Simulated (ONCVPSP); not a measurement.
# Ge: generating and testing an ONCV potential

Task: generate the file, and judge it by its errors in other configurations, its logarithmic derivatives, its ghosts and its cutoff.

Program: ONCVPSP 4.0.1.1 (patched build). Reference atom: LDA (Perdew-Wang 92), scalar-relativistic, spherical and spin-unpolarised. All values are calculated.

### Step 1. Starting point

Typed settings, in words:

- element: germanium (Ge, Z = 32)
- type: optimised norm-conserving Vanderbilt (ONCV)
- frozen core: [Ar]
- valence charge: 14
- reference configuration: 3d10 4s2 4p2
- partial waves: 4s: rc 1.45 bohr, ncon 4, nbas 8, qcut 5 1/bohr, 2 projectors, debl 2 Ha; 4p: rc 1.90 bohr, ncon 4, nbas 8, qcut 4.5 1/bohr, 3 projectors, debl 0.4 Ha; 3d: rc 0.80 bohr, ncon 4, nbas 9, qcut 20.4 1/bohr, local
- local potential: the d channel
- core correction: polynomial model core, fcfact 0.3

An earlier all-electron run gives the scale for the radii.

All-electron outer shells of the reference configuration (LDA (PZ), scalar-relativistic, ld1.x):

```
shell  level (eV)  outermost node (bohr)  outermost maximum (bohr)
   3s     -167.73                   0.26                      0.54
   3p     -115.38                   0.23                      0.54
   3d      -29.55                      –                      0.50
   4s      -11.95                   0.77                      1.73
   4p       -4.05                   0.82                      2.19
```

### Step 2. The generation run

File Ge.dat:

```
# ATOM AND REFERENCE CONFIGURATION
# atsym  z   nc   nv     iexc    psfile
  Ge 32.00    5    3  -001012      upf
#
#   n    l    f
    1    0    2.00
    2    0    2.00
    2    1    6.00
    3    0    2.00
    3    1    6.00
    3    2   10.00
    4    0    2.00
    4    1    2.00
#
# PSEUDOPOTENTIAL AND OPTIMIZATION
# lmax
    2
#
#   l,   rc,      ep,       ncon, nbas, qcut
    0    1.45    0.00    4    8    5.00
    1    1.90    0.00    4    8    4.50
    2    0.80    0.00    4    9   20.40
#
# LOCAL POTENTIAL
# lloc, lpopt,  rc(5),   dvloc0
    2    5    0.80    0.00
#
# VANDERBILT-KLEINMAN-BYLANDER PROJECTORs
# l, nproj, debl
    0    2    2.00
    1    3    0.40
    2    0    3.10
#
# MODEL CORE CHARGE
# icmod, fcfact, rcfact
    1    0.30    0.00
#
# LOG DERIVATIVE ANALYSIS
# epsh1, epsh2, depsh
   -3.00    5.00    0.02
#
# OUTPUT GRID
# rlmax, drl
    6.00    0.01
#
# TEST CONFIGURATIONS
# ncnf
    4
# nvcnf
#   n    l    f
    3
    3    2   10.00
    4    0    2.00
    4    1    1.00
#
    3
    3    2   10.00
    4    0    2.00
    4    1    0.00
#
    3
    3    2   10.00
    4    0    1.00
    4    1    0.00
#
    3
    3    2    9.00
    4    0    2.00
    4    1    2.00
#
```

On the command line:

```
$ oncvpsp.x < Ge.dat > Ge.out
```

What the program wrote to Ge.out (without the consistency checks and plot data):

```text
ONCVPSP  (Optimized Norm-Conservinng Vanderbilt PSeudopotential)
scalar-relativistic version 4.0.1.1, modified

#   n    l    f        energy (Ha)
    1    0    2.00    -4.0208007E+02
    2    0    2.00    -5.0326278E+01
    2    1    6.00    -4.4027711E+01
    3    0    2.00    -6.1642947E+00
    3    1    6.00    -4.2403417E+00
    3    2   10.00    -1.0862891E+00
    4    0    2.00    -4.3899520E-01
    4    1    2.00    -1.4871438E-01

Reference configufation results
  iterations    27
  all-electron total energy (Ha)   -2.09589946D+03

Begin loop to  construct optimized pseudo wave functions
and semi-local pseudopoentials for all angular momenta

   Wellstate for l =  0  n =  5
     eigenvalue =   1.5610
     asymptotic potential =   2.0610
     half-point radius =  2.6504

Calculating optimized projector #   1

 for l=   0

    Fraction of norm inside rc  0.201986
    Optimizing pswf for qcut=   5.00 a_B^-1,  ecut=  12.49 Ha
    Residual kinetic energy error=  3.07D-04 Ha

    Energy error per electron        Cutoff
         Ha          eV             Ha
         0.01000     0.27211        6.05
         0.00100     0.02721        8.93
         0.00010     0.00272       66.45
         0.00001     0.00027       86.42

Calculating optimized projector #   2

 for l=   0

    Fraction of norm inside rc  0.161644
    Optimizing pswf for qcut=   5.00 a_B^-1,  ecut=  12.49 Ha
    Residual kinetic energy error=  2.64D-03 Ha

    Energy error per electron        Cutoff
         Ha          eV             Ha
         0.01000     0.27211       10.12
         0.00100     0.02721       14.71
         0.00010     0.00272       71.89
         0.00001     0.00027      113.37

   Wellstate for l =  1  n =  5
     eigenvalue =   0.2513
     asymptotic potential =   0.7513
     half-point radius =  7.5431

   Wellstate for l =  1  n =  6
     eigenvalue =   0.6513
     asymptotic potential =   1.1513
     half-point radius =  7.8048

Calculating optimized projector #   1

 for l=   1

    Fraction of norm inside rc  0.219667
    Optimizing pswf for qcut=   4.50 a_B^-1,  ecut=  10.12 Ha
    Residual kinetic energy error=  9.54D-05 Ha

    Energy error per electron        Cutoff
         Ha          eV             Ha
         0.01000     0.27211        1.92
         0.00100     0.02721        6.78
         0.00010     0.00272       10.06
         0.00001     0.00027       38.31

Calculating optimized projector #   2

 for l=   1

    Fraction of norm inside rc  0.115097
    Optimizing pswf for qcut=   4.50 a_B^-1,  ecut=  10.12 Ha
    Residual kinetic energy error=  8.90D-05 Ha

    Energy error per electron        Cutoff
         Ha          eV             Ha
         0.01000     0.27211        1.94
         0.00100     0.02721        6.34
         0.00010     0.00272        9.94
         0.00001     0.00027       61.21

Calculating optimized projector #   3

 for l=   1

    Fraction of norm inside rc  0.093476
    Optimizing pswf for qcut=   4.50 a_B^-1,  ecut=  10.12 Ha
    Residual kinetic energy error=  1.16D-04 Ha

    Energy error per electron        Cutoff
         Ha          eV             Ha
         0.01000     0.27211        2.30
         0.00100     0.02721        6.83
         0.00010     0.00272       10.64
         0.00001     0.00027       85.26

Calculating optimized projector #   1

 for l=   2

    Fraction of norm inside rc  0.653892
    Optimizing pswf for qcut=  20.38 a_B^-1,  ecut= 207.66 Ha
    Residual kinetic energy error=  1.19D-06 Ha

    Energy error per electron        Cutoff
         Ha          eV             Ha
         0.01000     0.27211      133.97
         0.00100     0.02721      158.48
         0.00010     0.00272      178.21
         0.00001     0.00027      193.56

Construct Vanderbilt / Kleinmman-Bylander projectors

B matrix Hermiticity error, ll=   0
   1   2    1.4481E-04

  Orthonormal projector coefficients  3.7764E+01  6.6655E+00

B matrix Hermiticity error, ll=   1
   1   2    1.1339E-05
   1   3   -2.2634E-05
   2   3    9.0372E-06

  Orthonormal projector coefficients -4.9550E+01  9.4595E+00  9.0941E-01

Model core correction analysis
  based on d2Exc/dn_idn_j

d2excae - all-electron derivatives

   -3.240761D-02   -5.774192D-03   -2.599141D-03
   -5.773895D-03   -1.396306D-02   -7.100759D-03
   -2.599115D-03   -7.101556D-03   -3.722325D-03

d2excps - pseudofunction derivatives with no core correction

   -5.456583D-02   -6.513778D-03   -2.771793D-03
   -6.513480D-03   -1.511610D-02   -7.667873D-03
   -2.771793D-03   -7.668784D-03   -3.988237D-03

rms 2nd derivative error    7.410084E-03

Polynomial model core charge

d2excps - pseudofunction derivatives with core correction

   -4.338280D-02   -5.489581D-03   -2.373220D-03
   -5.489287D-03   -1.416893D-02   -7.251652D-03
   -2.373194D-03   -7.252449D-03   -3.801147D-03

rms 2nd derivative error    3.663832E-03

Pseudoatom total energy  -93.796225

Diagnostic tests using Vanderbilt-Kleinman-Bylander pseudopotentials
  1 or more projectors used as specified by nproj input data

   l    rcore       rmatch      e in        delta e   norm test  slope test

   0   1.4579987   1.5022667  -0.4389952  -0.0000002   1.0000455   1.0000330
run_diag: lschvkbbe ERROR   2   1   0  60  1.56100480E+00  1.35490432E+00
   0   1.4579987   1.5022667   1.5610048  -0.2061005   0.0776365   0.0951379

   1   1.9083862   1.9663290  -0.1487144   0.0000006   1.0000205   1.0000098
   1   1.9083862   1.9663290   0.2512856   0.0000031   1.0000933   1.0000933
   1   1.9083862   1.9663290   0.6512856   0.0000039   1.0001160   1.0001160

   2   0.8016025   0.8259409  -1.0862891  -0.0000139   1.0000009   1.0000252

 Testing for bound ghosts
   n   l    E NL Schr. Eq   E Basis Diag.   E Cutoff

       0                       -5.013147    122.19  WARNING - GHOST(-)
   1   0       -0.438995       -0.416901    122.19

       1                       -9.956246    107.92  WARNING - GHOST(-)
       1                       -2.861776    107.92  WARNING - GHOST(-)
   2   1       -0.148714       -0.130558    107.92

 Testing for highly-localized positive-energy ghosts
       l    <radius>/rc     E Basis Diag.   E Cutoff

       0        0.261693        9.355168    122.19  WARNING - GHOST(+)

       1        0.447359       25.140430    107.92  WARNING - GHOST(+)

Test configuration 0

   n   l     f        eae           eps        diff
   1   0  2.0000 -402.08006791
   2   0  2.0000  -50.32627815
   2   1  6.0000  -44.02771123
   3   0  2.0000   -6.16429471
   3   1  6.0000   -4.24034169
   3   2 10.0000   -1.08628908   -1.08630296   -1.39D-05
   4   0  2.0000   -0.43899520   -0.43899543   -2.26D-07
   4   1  2.0000   -0.14871438   -0.14871383    5.52D-07

    Total energies and differences
      AE_ref= -2.09589946D+03  AE_tst= -2.09589946D+03  dif=  0.00D+00
      PS_ref= -9.37962252D+01  PS_tst= -9.37962252D+01  dif=  2.84D-14
      PSP excitation error= -2.84D-14

Test configuration 1

   n   l     f        eae           eps        diff
   1   0  2.0000 -402.41701054
   2   0  2.0000  -50.66024650
   2   1  6.0000  -44.36208384
   3   0  2.0000   -6.49803710
   3   1  6.0000   -4.57407500
   3   2 10.0000   -1.41913436   -1.41745993    1.67D-03
   4   0  2.0000   -0.74021131   -0.74027916   -6.78D-05
   4   1  1.0000   -0.42146137   -0.42150881   -4.74D-05

    Total energies and differences
      AE_ref= -2.09589946D+03  AE_tst= -2.09561905D+03  dif=  2.80D-01
      PS_ref= -9.37962252D+01  PS_tst= -9.35157582D+01  dif=  2.80D-01
      PSP excitation error= -5.44D-05

Test configuration 2

   n   l     f        eae           eps        diff
   1   0  2.0000 -402.82842097
   2   0  2.0000  -51.06508515
   2   1  6.0000  -44.76777488
   3   0  2.0000   -6.90192104
   3   1  6.0000   -4.97785661
   3   2 10.0000   -1.82088312   -1.81606848    4.81D-03
   4   0  2.0000   -1.08894223   -1.08926356   -3.21D-04

    Total energies and differences
      AE_ref= -2.09589946D+03  AE_tst= -2.09504172D+03  dif=  8.58D-01
      PS_ref= -9.37962252D+01  PS_tst= -9.29382267D+01  dif=  8.58D-01
      PSP excitation error= -2.60D-04

Test configuration 3

   n   l     f        eae           eps        diff
   1   0  2.0000 -403.35892087
   2   0  2.0000  -51.58296644
   2   1  6.0000  -45.28677520
   3   0  2.0000   -7.41979906
   3   1  6.0000   -5.49515852
   3   2 10.0000   -2.33293259   -2.32321626    9.72D-03
   4   0  1.0000   -1.50292907   -1.50414483   -1.22D-03

    Total energies and differences
      AE_ref= -2.09589946D+03  AE_tst= -2.09374760D+03  dif=  2.15D+00
      PS_ref= -9.37962252D+01  PS_tst= -9.16432396D+01  dif=  2.15D+00
      PSP excitation error= -1.12D-03

Test configuration 4

psatom: WARNING lschvkbb convergence error n,l,iter=   1   0  46
ea(ii),et,emin,emax -7.748686E-01 -7.905355E-01 -7.905355E-01 -7.905355E-01
run_config: WARNING for fully non-local PS atom, stg. 1
 WARNING no output for configuration 5
```

It took 3.4 s on 1 thread of Neoverse-V2, shared host.

Partial waves on a coarse radial grid (AE all-electron, PS pseudo):

| r (bohr) | 4p AE | 4p PS | 4s AE | 4s PS |
| --- | --- | --- | --- | --- |
| 0.095 | 0.1476 | 0.0024 | 0.1424 | 0.0039 |
| 0.190 | 0.0637 | 0.0094 | 0.1586 | 0.0126 |
| 0.285 | -0.1070 | 0.0212 | -0.1000 | 0.0289 |
| 0.380 | -0.2200 | 0.0378 | -0.2970 | 0.0538 |
| 0.475 | -0.2509 | 0.0593 | -0.3515 | 0.0881 |
| 0.570 | -0.2188 | 0.0861 | -0.2921 | 0.1330 |
| 0.665 | -0.1489 | 0.1181 | -0.1672 | 0.1893 |
| 0.760 | -0.0606 | 0.1549 | -0.0152 | 0.2553 |
| 0.855 | 0.0334 | 0.1959 | 0.1395 | 0.3268 |
| 0.950 | 0.1255 | 0.2398 | 0.2828 | 0.3993 |
| 1.045 | 0.2113 | 0.2857 | 0.4079 | 0.4700 |
| 1.140 | 0.2888 | 0.3325 | 0.5121 | 0.5382 |
| 1.235 | 0.3570 | 0.3795 | 0.5955 | 0.6028 |
| 1.330 | 0.4158 | 0.4254 | 0.6593 | 0.6602 |
| 1.425 | 0.4656 | 0.4686 | 0.7056 | 0.7055 |
| 1.520 | 0.5069 | 0.5074 | 0.7364 | 0.7364 |
| 1.615 | 0.5406 | 0.5404 | 0.7541 | 0.7541 |
| 1.710 | 0.5673 | 0.5672 | 0.7609 | 0.7609 |
| 1.805 | 0.5877 | 0.5877 | 0.7586 | 0.7585 |
| 1.900 | 0.6026 | 0.6026 | 0.7488 | 0.7488 |
| 1.995 | 0.6127 | 0.6127 | 0.7332 | 0.7332 |
| 2.090 | 0.6185 | 0.6184 | 0.7130 | 0.7130 |
| 2.185 | 0.6205 | 0.6205 | 0.6893 | 0.6893 |
| 2.280 | 0.6194 | 0.6194 | 0.6631 | 0.6631 |
| 2.375 | 0.6156 | 0.6156 | 0.6351 | 0.6351 |
| 2.470 | 0.6094 | 0.6094 | 0.6060 | 0.6059 |

Densities times 4π (e/bohr³); a dash where the program caps the true core:

| r (bohr) | pseudo valence | true core | model core |
| --- | --- | --- | --- |
| 0.095 | 3.31 | – | 25.73 |
| 0.285 | 75.7 | 205.1 | 24.8 |
| 0.475 | 65.62 | 65.13 | 20.95 |
| 0.665 | 26.43 | 28.64 | 14.28 |
| 0.855 | 11.25 | 9.29 | 7.303 |
| 1.045 | 5.126 | 2.702 | 2.649 |
| 1.235 | 2.635 | 0.7579 | 0.7579 |
| 1.425 | 1.576 | 0.2107 | 0.2107 |
| 1.615 | 1.054 | 0.05886 | 0.05886 |
| 1.805 | 0.7467 | 0.01651 | 0.01651 |
| 1.995 | 0.544 | 0.004679 | 0.004679 |
| 2.185 | 0.401 | 0.001338 | 0.001338 |
| 2.375 | 0.297 | 0.0003863 | 0.0003863 |

### Step 3. Transferability, from the output's test configurations

1 test gave no usable energy difference (3d9 4s2 4p2).

Excitation and ionisation energies from 3d10 4s2 4p2, with the error of the potential.

| valence configuration | charge | ΔE all-electron (eV) | error AE − PS (meV) |
| --- | --- | --- | --- |
| 3d10 4s2 4p1 | +1 | 7.630 | -1.5 |
| 3d10 4s2 4p0 | +2 | 23.340 | -7.1 |
| 3d10 4s1 4p0 | +3 | 58.555 | -30 |

### Step 4. Logarithmic derivatives

Taken from the files of the generation run. The phase is arctan(r·R′/R) of the radial function R, unwrapped, with energies in Ha. A pole is an energy at which the radial function vanishes at the test radius. The pseudo phase is shifted by a multiple of π to meet the all-electron one at the reference energy. Levels narrower than the energy grid can be missing from the poles. Where the grid stepped over a known ghost or core level, its pole and its step of π were put in at the level's energy. The last column is the largest difference on the grid between −0.5 and +0.5 Ha.

```tsv
channel	radius (bohr)	reference (Ha)	poles AE	poles PS	window around the reference with phases within 0.05 rad (Ha)	largest difference near zero (rad)
s	1.48	-0.44	4.37	4.38	the whole range	0.000
p	1.93	-0.15	2.01	-2.86, 2.01	-2.9 to 4.5	0.000
d	0.81	-1.09	2.43	2.63	the whole range	0.003
```

Phases (rad) along the scan:

| E (Ha) | d AE | d PS | s AE | s PS |
| --- | --- | --- | --- | --- |
| -2.98 | -0.240 | -0.225 | 1.102 | 1.107 |
| -2.54 | -0.488 | -0.480 | 1.023 | 1.026 |
| -2.10 | -0.711 | -0.707 | 0.909 | 0.911 |
| -1.66 | -0.895 | -0.894 | 0.735 | 0.736 |
| -1.22 | -1.041 | -1.041 | 0.457 | 0.457 |
| -0.78 | -1.157 | -1.156 | 0.038 | 0.038 |
| -0.34 | -1.249 | -1.248 | -0.438 | -0.438 |
| 0.10 | -1.324 | -1.321 | -0.808 | -0.808 |
| 0.54 | -1.386 | -1.382 | -1.043 | -1.043 |
| 0.98 | -1.439 | -1.433 | -1.192 | -1.192 |
| 1.42 | -1.484 | -1.476 | -1.293 | -1.293 |
| 1.86 | -1.524 | -1.514 | -1.364 | -1.364 |
| 2.30 | -1.561 | -1.548 | -1.418 | -1.418 |
| 2.74 | -1.594 | -1.578 | -1.461 | -1.461 |
| 3.18 | -1.625 | -1.606 | -1.496 | -1.496 |
| 3.62 | -1.655 | -1.633 | -1.526 | -1.526 |
| 4.06 | -1.684 | -1.657 | -1.553 | -1.553 |
| 4.50 | -1.712 | -1.681 | -1.578 | -1.577 |
| 4.94 | -1.741 | -1.705 | -1.602 | -1.600 |

### Step 5. Convergence and ghost test

Read off the output, the cutoffs (Ha) at which the residual kinetic energy of the hardest occupied pseudo-wave falls to 1 and 0.1 mHa per electron: 158 Ha and 178 Ha.

The program's own ghost test: GHOST(-) flagged for s at -136.4 eV, p at -270.9 eV, p at -77.9 eV; GHOST(+) flagged for s at 254.6 eV, p at 684.1 eV.

Cutoff (Ha) at which the first wave of each channel reaches a given error (Ha per electron):

| error | s | p | d |
| --- | --- | --- | --- |
| 1.0e-02 | 6.0 | 1.9 | 134.0 |
| 3.2e-03 | 7.4 | 3.0 | 147.2 |
| 1.0e-03 | 8.9 | 6.8 | 158.5 |
| 3.2e-04 | 12.2 | 8.5 | 169.1 |
| 1.0e-04 | 66.4 | 10.1 | 178.2 |
| 3.2e-05 | 78.6 | 17.1 | 185.8 |
| 1.0e-05 | 86.4 | 38.3 | 193.6 |

### Step 6. Results

```
                                                quantity                                             value
  cutoffs for 1 and 0.1 mHa per electron, occupied waves                                 158 Ha and 178 Ha
                                            bound ghosts  s at -136.41 eV, p at -270.92 eV, p at -77.87 eV
                                          GHOST(+) flags                          s at 255 eV, p at 684 eV
                            largest test error (AE − PS)       -30 meV, for 3d10 4s1 4p0 (1 test unsolved)
largest phase difference near zero energy, channels read                                         0.003 rad
 rms error of d²Exc/dn², without and with the model core                                 7.41 and 3.66 mHa
```

A bound ghost (s, p) makes it unfit for use: electrons can fall into a state that the atom doesn't have. By total energies transferability is fair where solved: the largest error is 30 meV on 58.6 eV, for 3d10 4s1 4p0. That test lies far up in energy; among those under 40 eV, nearer to bonding, the largest error is 7.1 meV. Of the tests 1 gave no usable energy difference, which is a warning in itself. It counts as very hard, with 158 Ha needed at the looser tolerance. At the looser tolerance the 3d wave is the slowest; 4s needs 9 Ha. Near zero energy the phases of the channels with partial waves agree within 0.003 rad. The pseudo curves have a pole with no partner nearby in the atom's: p at -2.86 Ha. The program also flags highly localised states, GHOST(+) (s, p).
